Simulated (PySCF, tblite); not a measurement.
# C₈H₅F₃O: changes of charge, part 3 of 3

tblite 0.8.0 and PySCF 2.14.0. Atoms count from 0. Earlier steps stand in the parts before.

## (20) Single point (C8H5F3O): M06-2X/6-31G

Geometry: PBE0-D3(BJ)/ma-def2-SVP.

What the job is given:

```
{"job": {"kind": "sp", "xc": "M06-2X", "basis": "6-31G", "grid": 2}, "charge": 0, "multiplicity": 1}
O      3.734215    -0.486775    -0.200523
C      2.639117    -0.975423    -0.076363
C      1.374710    -0.203545    -0.076099
C      1.393254     1.186387    -0.238413
C      0.200609     1.902045    -0.235488
C     -1.012386     1.234614    -0.069351
C     -1.031380    -0.153254     0.092915
C     -2.356949    -0.844543     0.264744
F     -2.219408    -2.161386     0.439541
F     -3.145907    -0.663016    -0.804249
F     -3.026302    -0.366504     1.323828
C      0.159360    -0.874140     0.089150
H      2.513994    -2.080163     0.050399
H      2.357582     1.684105    -0.365581
H      0.209589     2.986481    -0.362568
H     -1.950855     1.793880    -0.066033
H      0.144888    -1.959374     0.215378
```

The log of the run:

```text
coarse grid: 74880 points
cycle   1  E = -681.8784221013  dE =  2.979e+00  |g| = 1.133e+00  |ddm| = 4.405e+00
cycle   2  E = -681.6126852112  dE =  2.657e-01  |g| = 1.719e+00  |ddm| = 3.399e+00
cycle   3  E = -682.1719271271  dE = -5.592e-01  |g| = 2.070e-01  |ddm| = 2.342e+00
cycle   4  E = -682.1802764171  dE = -8.349e-03  |g| = 7.990e-02  |ddm| = 2.833e-01
cycle   5  E = -682.1815021051  dE = -1.226e-03  |g| = 1.822e-02  |ddm| = 1.183e-01
cycle   6  E = -682.1815777851  dE = -7.568e-05  |g| = 7.544e-03  |ddm| = 3.149e-02
cycle   7  E = -682.1815925019  dE = -1.472e-05  |g| = 2.838e-03  |ddm| = 1.616e-02
cycle   8  E = -682.1815948925  dE = -2.391e-06  |g| = 5.227e-04  |ddm| = 6.213e-03
final grid: 162544 points
cycle   9  E = -682.1834838609  dE = -5.772e-06  |g| = 1.057e-03  |ddm| = 1.060e-02
cycle  10  E = -682.1834840123  dE = -1.515e-07  |g| = 9.164e-04  |ddm| = 2.291e-03
cycle  11  E = -682.1834842138  dE = -2.015e-07  |g| = 2.355e-04  |ddm| = 1.254e-03
cycle  12  E = -682.1834842278  dE = -1.391e-08  |g| = 9.721e-05  |ddm| = 4.177e-04
cycle  13  E = -682.1834842302  dE = -2.406e-09  |g| = 3.527e-05  |ddm| = 1.372e-04
converged SCF energy = -682.1834842302
```

It took 11 s on 1 thread of Arm Neoverse V1, shared host; peak memory 0.83 GiB.

## (21) Single point (C₈H₅F₃O− (doublet)): M06-2X/6-31G

Geometry: PBE0-D3(BJ)/ma-def2-SVP, that of another charge or spin state.

The job, as its differences from that of step 20:

```diff
@@ -1,2 +1,2 @@
-{"job": {"kind": "sp", "xc": "M06-2X", "basis": "6-31G", "grid": 2}, "charge": 0, "multiplicity": 1}
+{"job": {"kind": "sp", "xc": "M06-2X", "basis": "6-31G", "grid": 2}, "charge": -1, "multiplicity": 2}
 O      3.734215    -0.486775    -0.200523
```

The log of the run:

```text
final grid: 162544 points
cycle   1  E = -682.1773045517  dE = -1.120e-02  |g| = 1.621e-01  |ddm| = 6.465e-01
cycle   2  E = -682.1781670753  dE = -8.625e-04  |g| = 1.603e-01  |ddm| = 4.793e-01
cycle   3  E = -682.1915115657  dE = -1.334e-02  |g| = 2.965e-02  |ddm| = 2.458e-01
cycle   4  E = -682.1920267969  dE = -5.152e-04  |g| = 6.001e-03  |ddm| = 4.165e-02
cycle   5  E = -682.1920854459  dE = -5.865e-05  |g| = 3.367e-03  |ddm| = 1.454e-02
cycle   6  E = -682.1921117038  dE = -2.626e-05  |g| = 1.423e-03  |ddm| = 1.276e-02
cycle   7  E = -682.1921152000  dE = -3.496e-06  |g| = 5.635e-04  |ddm| = 4.682e-03
cycle   8  E = -682.1921158785  dE = -6.784e-07  |g| = 3.453e-04  |ddm| = 2.330e-03
cycle   9  E = -682.1921160304  dE = -1.519e-07  |g| = 1.600e-04  |ddm| = 9.441e-04
cycle  10  E = -682.1921160988  dE = -6.836e-08  |g| = 8.215e-05  |ddm| = 7.461e-04
cycle  11  E = -682.1921161252  dE = -2.646e-08  |g| = 6.614e-05  |ddm| = 4.666e-04
cycle  12  E = -682.1921161427  dE = -1.748e-08  |g| = 3.725e-05  |ddm| = 4.651e-04
cycle  13  E = -682.1921161498  dE = -7.109e-09  |g| = 2.433e-05  |ddm| = 3.242e-04
converged SCF energy = -682.1921161498
```

Wall time 24 s (1 thread of Arm Neoverse V1, shared host); peak memory 0.83 GiB.

## (22) Single point (C8H5F3O): M06-2X/6-31G

Geometry: PBE0-D3(BJ)/ma-def2-SVP, that of another charge or spin state.

What the job is given:

```
{"job": {"kind": "sp", "xc": "M06-2X", "basis": "6-31G", "grid": 2}, "charge": 0, "multiplicity": 1}
O      3.788566    -0.492474    -0.146082
C      2.633942    -0.955788    -0.034324
C      1.414565    -0.212373    -0.062347
C      1.390655     1.214779    -0.238559
C      0.191756     1.906471    -0.252843
C     -1.043534     1.255684    -0.097276
C     -1.028778    -0.159348     0.076294
C     -2.326917    -0.863340     0.246899
F     -2.205814    -2.193216     0.406431
F     -3.166149    -0.689770    -0.806616
F     -3.030780    -0.422066     1.321246
C      0.159846    -0.863167     0.090917
H      2.493473    -2.061444     0.105743
H      2.346853     1.729238    -0.358914
H      0.203356     2.993638    -0.388642
H     -1.984857     1.807684    -0.107539
H      0.145253    -1.948646     0.225804
```

The log of the run:

```text
coarse grid: 74880 points
cycle   1  E = -681.8567502530  dE =  2.800e+00  |g| = 1.156e+00  |ddm| = 4.369e+00
cycle   2  E = -681.4862533437  dE =  3.705e-01  |g| = 1.868e+00  |ddm| = 3.910e+00
cycle   3  E = -682.1660453116  dE = -6.798e-01  |g| = 2.421e-01  |ddm| = 2.829e+00
cycle   4  E = -682.1774436298  dE = -1.140e-02  |g| = 8.916e-02  |ddm| = 3.301e-01
cycle   5  E = -682.1789656356  dE = -1.522e-03  |g| = 2.204e-02  |ddm| = 1.362e-01
cycle   6  E = -682.1790762775  dE = -1.106e-04  |g| = 9.742e-03  |ddm| = 3.817e-02
cycle   7  E = -682.1791007198  dE = -2.444e-05  |g| = 3.465e-03  |ddm| = 2.128e-02
cycle   8  E = -682.1791042564  dE = -3.537e-06  |g| = 6.739e-04  |ddm| = 8.166e-03
final grid: 162544 points
cycle   9  E = -682.1809322273  dE = -5.549e-06  |g| = 1.074e-03  |ddm| = 1.048e-02
cycle  10  E = -682.1809323104  dE = -8.305e-08  |g| = 1.084e-03  |ddm| = 2.393e-03
cycle  11  E = -682.1809325793  dE = -2.690e-07  |g| = 2.748e-04  |ddm| = 1.426e-03
cycle  12  E = -682.1809325948  dE = -1.545e-08  |g| = 1.405e-04  |ddm| = 4.971e-04
cycle  13  E = -682.1809325988  dE = -4.025e-09  |g| = 5.172e-05  |ddm| = 2.023e-04
converged SCF energy = -682.1809325988
```

Wall time 11 s (1 thread of Arm Neoverse V1, shared host); peak memory 0.83 GiB.

## (23) Single point (C8H5F3O− (doublet), [O-][CH]c1cccc(C(F)(F)F)c1): M06-2X/6-31G

Geometry: PBE0-D3(BJ)/ma-def2-SVP.

The job, as its differences from that of step 22:

```diff
@@ -1,2 +1,2 @@
-{"job": {"kind": "sp", "xc": "M06-2X", "basis": "6-31G", "grid": 2}, "charge": 0, "multiplicity": 1}
+{"job": {"kind": "sp", "xc": "M06-2X", "basis": "6-31G", "grid": 2}, "charge": -1, "multiplicity": 2}
 O      3.788566    -0.492474    -0.146082
```

The log of the run:

```text
final grid: 162544 points
cycle   1  E = -682.1930226513  dE = -1.197e-02  |g| = 1.591e-01  |ddm| = 6.237e-01
cycle   2  E = -682.1948148751  dE = -1.792e-03  |g| = 1.524e-01  |ddm| = 4.488e-01
cycle   3  E = -682.2068124570  dE = -1.200e-02  |g| = 2.818e-02  |ddm| = 2.269e-01
cycle   4  E = -682.2072851041  dE = -4.726e-04  |g| = 6.461e-03  |ddm| = 3.909e-02
cycle   5  E = -682.2073620641  dE = -7.696e-05  |g| = 3.849e-03  |ddm| = 1.635e-02
cycle   6  E = -682.2073972092  dE = -3.515e-05  |g| = 1.433e-03  |ddm| = 1.468e-02
cycle   7  E = -682.2074009366  dE = -3.727e-06  |g| = 5.654e-04  |ddm| = 4.745e-03
cycle   8  E = -682.2074015678  dE = -6.312e-07  |g| = 2.951e-04  |ddm| = 2.276e-03
cycle   9  E = -682.2074016805  dE = -1.126e-07  |g| = 1.337e-04  |ddm| = 7.099e-04
cycle  10  E = -682.2074017305  dE = -5.006e-08  |g| = 7.506e-05  |ddm| = 6.192e-04
cycle  11  E = -682.2074017440  dE = -1.347e-08  |g| = 5.780e-05  |ddm| = 3.144e-04
cycle  12  E = -682.2074017532  dE = -9.239e-09  |g| = 2.942e-05  |ddm| = 2.981e-04
converged SCF energy = -682.2074017532
```

Wall time 22 s (1 thread of Arm Neoverse V1, shared host); peak memory 0.77 GiB.

## (24) Single point (C8H5F3O): M06-2X/6-31G in water

Geometry: PBE0-D3(BJ)/ma-def2-SVP.

What the job is given:

```
{"job": {"kind": "sp", "xc": "M06-2X", "basis": "6-31G", "grid": 2, "solvent": "water"}, "charge": 0, "multiplicity": 1}
O      3.734215    -0.486775    -0.200523
C      2.639117    -0.975423    -0.076363
C      1.374710    -0.203545    -0.076099
C      1.393254     1.186387    -0.238413
C      0.200609     1.902045    -0.235488
C     -1.012386     1.234614    -0.069351
C     -1.031380    -0.153254     0.092915
C     -2.356949    -0.844543     0.264744
F     -2.219408    -2.161386     0.439541
F     -3.145907    -0.663016    -0.804249
F     -3.026302    -0.366504     1.323828
C      0.159360    -0.874140     0.089150
H      2.513994    -2.080163     0.050399
H      2.357582     1.684105    -0.365581
H      0.209589     2.986481    -0.362568
H     -1.950855     1.793880    -0.066033
H      0.144888    -1.959374     0.215378
```

The log of the run:

```text
final grid: 162544 points
cycle   1  E = -682.1945648357  dE = -1.039e-03  |g| = 4.618e-02  |ddm| = 2.465e-01
cycle   2  E = -682.1941842257  dE =  3.806e-04  |g| = 6.425e-02  |ddm| = 1.144e-01
cycle   3  E = -682.1949658561  dE = -7.816e-04  |g| = 4.262e-03  |ddm| = 6.455e-02
cycle   4  E = -682.1949697946  dE = -3.938e-06  |g| = 2.088e-03  |ddm| = 8.210e-03
cycle   5  E = -682.1949708783  dE = -1.084e-06  |g| = 3.011e-04  |ddm| = 3.588e-03
cycle   6  E = -682.1949709070  dE = -2.864e-08  |g| = 1.133e-04  |ddm| = 6.556e-04
cycle   7  E = -682.1949709114  dE = -4.389e-09  |g| = 4.483e-05  |ddm| = 2.543e-04
converged SCF energy = -682.1949709114
```

Run time: 9 s. Hardware: 1 thread of Arm Neoverse V1, shared host; peak memory 0.91 GiB.

## (25) Single point (C₈H₅F₃O− (doublet), [O-][CH]c1cccc(C(F)(F)F)c1): M06-2X/6-31G in water

Geometry: PBE0-D3(BJ)/ma-def2-SVP.

What the job is given:

```
{"job": {"kind": "sp", "xc": "M06-2X", "basis": "6-31G", "grid": 2, "solvent": "water"}, "charge": -1, "multiplicity": 2}
O      3.788566    -0.492474    -0.146082
C      2.633942    -0.955788    -0.034324
C      1.414565    -0.212373    -0.062347
C      1.390655     1.214779    -0.238559
C      0.191756     1.906471    -0.252843
C     -1.043534     1.255684    -0.097276
C     -1.028778    -0.159348     0.076294
C     -2.326917    -0.863340     0.246899
F     -2.205814    -2.193216     0.406431
F     -3.166149    -0.689770    -0.806616
F     -3.030780    -0.422066     1.321246
C      0.159846    -0.863167     0.090917
H      2.493473    -2.061444     0.105743
H      2.346853     1.729238    -0.358914
H      0.203356     2.993638    -0.388642
H     -1.984857     1.807684    -0.107539
H      0.145253    -1.948646     0.225804
```

The log of the run:

```text
final grid: 162544 points
cycle   1  E = -682.2875667291  dE = -2.218e-03  |g| = 3.177e-02  |ddm| = 2.220e-01
cycle   2  E = -682.2876310816  dE = -6.435e-05  |g| = 3.208e-02  |ddm| = 8.495e-02
cycle   3  E = -682.2880881263  dE = -4.570e-04  |g| = 6.425e-03  |ddm| = 4.147e-02
cycle   4  E = -682.2881195684  dE = -3.144e-05  |g| = 2.785e-03  |ddm| = 1.442e-02
cycle   5  E = -682.2881348821  dE = -1.531e-05  |g| = 1.316e-03  |ddm| = 1.201e-02
cycle   6  E = -682.2881384831  dE = -3.601e-06  |g| = 6.582e-04  |ddm| = 5.842e-03
cycle   7  E = -682.2881399510  dE = -1.468e-06  |g| = 2.361e-04  |ddm| = 4.874e-03
cycle   8  E = -682.2881400774  dE = -1.264e-07  |g| = 1.271e-04  |ddm| = 9.757e-04
cycle   9  E = -682.2881401421  dE = -6.474e-08  |g| = 5.556e-05  |ddm| = 7.807e-04
cycle  10  E = -682.2881401612  dE = -1.911e-08  |g| = 3.911e-05  |ddm| = 4.628e-04
cycle  11  E = -682.2881401665  dE = -5.325e-09  |g| = 1.302e-05  |ddm| = 2.884e-04
converged SCF energy = -682.2881401665
```

Run time: 22 s. Hardware: 1 thread of Arm Neoverse V1, shared host; peak memory 0.91 GiB.

## (26) Changes of charge: M06-2X/6-31G

This step combines the energies above: geometries from PBE0-D3(BJ)/ma-def2-SVP, zero-point and thermal terms from GFN2-xTB.

What the job is given:

```
{"job": {"kind": "rx", "dirs": [-1], "geom": {"xc": "PBE0", "basis": "ma-def2-SVP", "d3": "d3bj", "grid": 1}, "level": {"xc": "M06-2X", "basis": "6-31G", "grid": 2, "solvents": ["water"]}}, "charge": 0, "multiplicity": 1}
O      3.734215    -0.486775    -0.200523
C      2.639117    -0.975423    -0.076363
C      1.374710    -0.203545    -0.076099
C      1.393254     1.186387    -0.238413
C      0.200609     1.902045    -0.235488
C     -1.012386     1.234614    -0.069351
C     -1.031380    -0.153254     0.092915
C     -2.356949    -0.844543     0.264744
F     -2.219408    -2.161386     0.439541
F     -3.145907    -0.663016    -0.804249
F     -3.026302    -0.366504     1.323828
C      0.159360    -0.874140     0.089150
H      2.513994    -2.080163     0.050399
H      2.357582     1.684105    -0.365581
H      0.209589     2.986481    -0.362568
H     -1.950855     1.793880    -0.066033
H      0.144888    -1.959374     0.215378
```

Output (the driver's rows laid out field by field):

```text
ionisation and electron attachment, M06-2X/6-31G // PBE0-D3(BJ)/ma-def2-SVP

row 1
  change                  reduction
  charge                  -1
  multiplicity            2
  vertical_ev             0.2349
  vertical_s2             0.768
  formula                 C8H5F3O
  smiles                  [O-][CH]c1cccc(C(F)(F)F)c1
  kept                    yes
  pieces                  1
  point_group             Cs
  adiabatic_electronic_ev 0.6508
  adiabatic_ev            0.7302
  free_energy_ev          0.7357
  s2                      0.774
  bonds_moved             1 2 1.481 1.428; 0 1 1.206 1.249; 2 3 1.4 1.438; 5 6 1.397 1.426
  spin_on                 5 C 0.322; 0 O 0.286; 3 C 0.205; 1 C 0.146
  charge_moved            0 O -0.189; 1 C -0.139; 5 C -0.139; 3 C -0.084
  vertical_back_ev        0.7203
  relaxation_parent_ev    0.0694
  relaxation_ion_ev       0.4159
  reorganisation_ev       0.4853
  solution                solvent water, absolute_potential_v 2.6202, solvation_parent_kj -30.16, solvation_ion_kj -211.98
```

Wall time 98 s (1 thread of Arm Neoverse V1, shared host); peak memory 0.91 GiB.

Energy taken up on oxidation, or given off on reduction (eV; adiabatic with zero-point energy):

| change | product | vertical | adiabatic | free energy | reorganisation | ⟨S²⟩ |
| --- | --- | --- | --- | --- | --- | --- |
| reduction (multiplicity 2) | [O-][CH]c1cccc(C(F)(F)F)c1 | 0.23 | 0.73 | 0.74 | 0.49 | 0.77 |

On reduction to multiplicity 2 charge changes most on O0 (-0.19 e), C1 (-0.14 e), C5 (-0.14 e); the spin sits on C5 (0.32), O0 (0.29), C3 (0.20); the bond C1–C2 goes from 1.481 to 1.428 Å; the absolute potential is 2.62 V in water.

## (27) Outcome

This closing draws on all 3 parts.

```
                                    quantity                                value
   strongest single infrared mode (GFN2-xTB)                1755 cm⁻¹, 324 km/mol
                zero-point energy (GFN2-xTB)                        68.6 kcal/mol
        rotational constants (main isotopes)                 2.00, 0.54, 0.46 GHz
       surface potential, least and greatest                   -1.47 V and 1.39 V
electron affinity (wB97X-D3(BJ)/ma-def2-SVP)  vertical 0.64 eV, adiabatic 0.99 eV
       electron affinity (B97-2/aug-cc-pVDZ)  vertical 0.58 eV, adiabatic 0.92 eV
            electron affinity (M06-2X/6-31G)  vertical 0.23 eV, adiabatic 0.73 eV
```

What this shows: No mode is imaginary among the 45: a minimum at this level. The strongest single mode, at 1755 cm⁻¹, moves mainly C1 and O0. GFN2-xTB is a fitted tight-binding method: band positions and strengths are rough. Its intensities can rank the bands wrongly. Relaxing lowered the energy by 0.038 eV in 12 steps; the close pair that moved most is C4–H14, from 1.079 to 1.092 Å (PBE0/ma-def2-SVP). No frequency check was run at this level, so the end point may be a saddle. At wB97X/ma-def2-SVP, counted by nearest atom on the grid, the HOMO lies on C2, C5 about 26 % each; C3, C6 about 10 % each, the LUMO on C1, C5 about 17 % each; O0 15 %. At wB97X-D3(BJ)/ma-def2-SVP, relaxation with the zero-point term after reduction moves the energy given off from 0.64 eV (vertical) to 0.99 eV (adiabatic, with zero-point energy).
